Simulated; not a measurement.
# C3H4ClMg: the cost of one run

Program: an electronic-structure code. Level of theory: RKS PBE0-D4/def2-SVPD. These are calculated values, not measurements.

## (1) The system as given

SMILES `C#C[CH2][MgH]`, 8 atoms, charge 0, spin multiplicity 1.

Atoms are counted from 1 here; the program's logs count them from 0.

Bond lengths: C1–C2 1.308 Å, C1–Mg4 2.101 Å, C1–H5 1.098 Å, C2–C3 1.347 Å, C2–Mg4 2.319 Å, C3–H6 1.101 Å, C3–H7 1.100 Å, Mg4–H8 1.700 Å. Angles: C2–C1–Mg4 82.2°, C2–C1–H5 126.7°, Mg4–C1–H5 151.1°, C1–C2–C3 164.3°, C1–C2–Mg4 63.8°, C3–C2–Mg4 100.5°, C2–C3–H6 120.9°, C2–C3–H7 121.0°, H6–C3–H7 117.2°, C1–Mg4–C2 34.0°, C1–Mg4–H8 175.1°, C2–Mg4–H8 150.9°.

Coordinates:

```mol
C3H4Mg
  3D, bonds by distance, orders not assigned

  8  8  0  0  0  0  0  0  0  0999 V2000
   -0.9529    0.7908   -0.8447 C   0  0
    0.1645    0.7394   -0.1670 C   0  0
    1.2069    0.3404    0.5873 C   0  0
   -1.0951   -1.2077   -0.2117 Mg  0  0
   -1.3497    1.6573   -1.3910 H   0  0
    2.1370   -0.0198    0.1214 H   0  0
    1.2276    0.5293    1.6712 H   0  0
   -1.3383   -2.8297    0.2345 H   0  0
  1  2  8  0
  1  4  8  0
  1  5  8  0
  2  3  8  0
  2  4  8  0
  3  6  8  0
  3  7  8  0
  4  8  8  0
M  END
```

This geometry comes from a loose relaxation at PBE in a small basis, which is not shown.

## (4) The grid

The probe is moved over the plane through the molecule's long axis and the normal of its main plane (x and y are the axes of that plane, centred on the molecule).

The axes are (1) x of the probe's Cl atom: 13 values from −4.98 Å; (2) z of the probe's Cl atom: 11 values from −4.15 Å.

Nothing else is relaxed (molecule and probe rigid). Energies count from molecule and probe far apart, each relaxed in its own basis (no counterpoise correction). Points are written as (first, second).

The probe Cl- moves over a plane: the plane through the molecule's long axis and the normal of its main plane. The molecule is turned into the frame of its main axes, as the inputs below show.

(The set-up runs are not shown.)

## (5) Point (−0.83 Å, −3.32 Å)

The input, input.yaml:

```yaml
crystal:
  periodic: [false, false, false]
  atoms:
    - { symbol: C, position_ang: [0.589819, -1.045265, 8.0e-06] }
    - { symbol: C, position_ang: [-0.53005, -0.388771, -1.4e-05] }
    - { symbol: C, position_ang: [-1.470982, 0.55974, 7.0e-06] }
    - { symbol: Mg, position_ang: [1.411213, 0.874296, -1.0e-06] }
    - { symbol: H, position_ang: [0.696054, -2.130757, -2.5e-05] }
    - { symbol: H, position_ang: [-1.923406, 0.901457, -0.934372] }
    - { symbol: H, position_ang: [-1.923258, 0.90145, 0.934459] }
    - { symbol: H, position_ang: [2.21219, 2.366241, 6.7e-05] }
    - { symbol: Cl, position_ang: [-0.83, 0.0, -3.32] }
total_charge: -1
basis:
  gaussian: { orbitals: def2-SVPD }
hamiltonian:
  xc: pbe0
  dispersion: d4
output:
  forces: true
```

Run with:

```console
$ dft run input.yaml --threads 1 --pin off --max-ram 2560MiB --backend cpu --events-out ev --progress --plain --runs-dir out
```

Q: Estimate wall time and peak memory on 1 thread of Intel Xeon 6975P-C (Granite Rapids), shared host.

About 3.7 s, with a peak of 0.32 GiB.
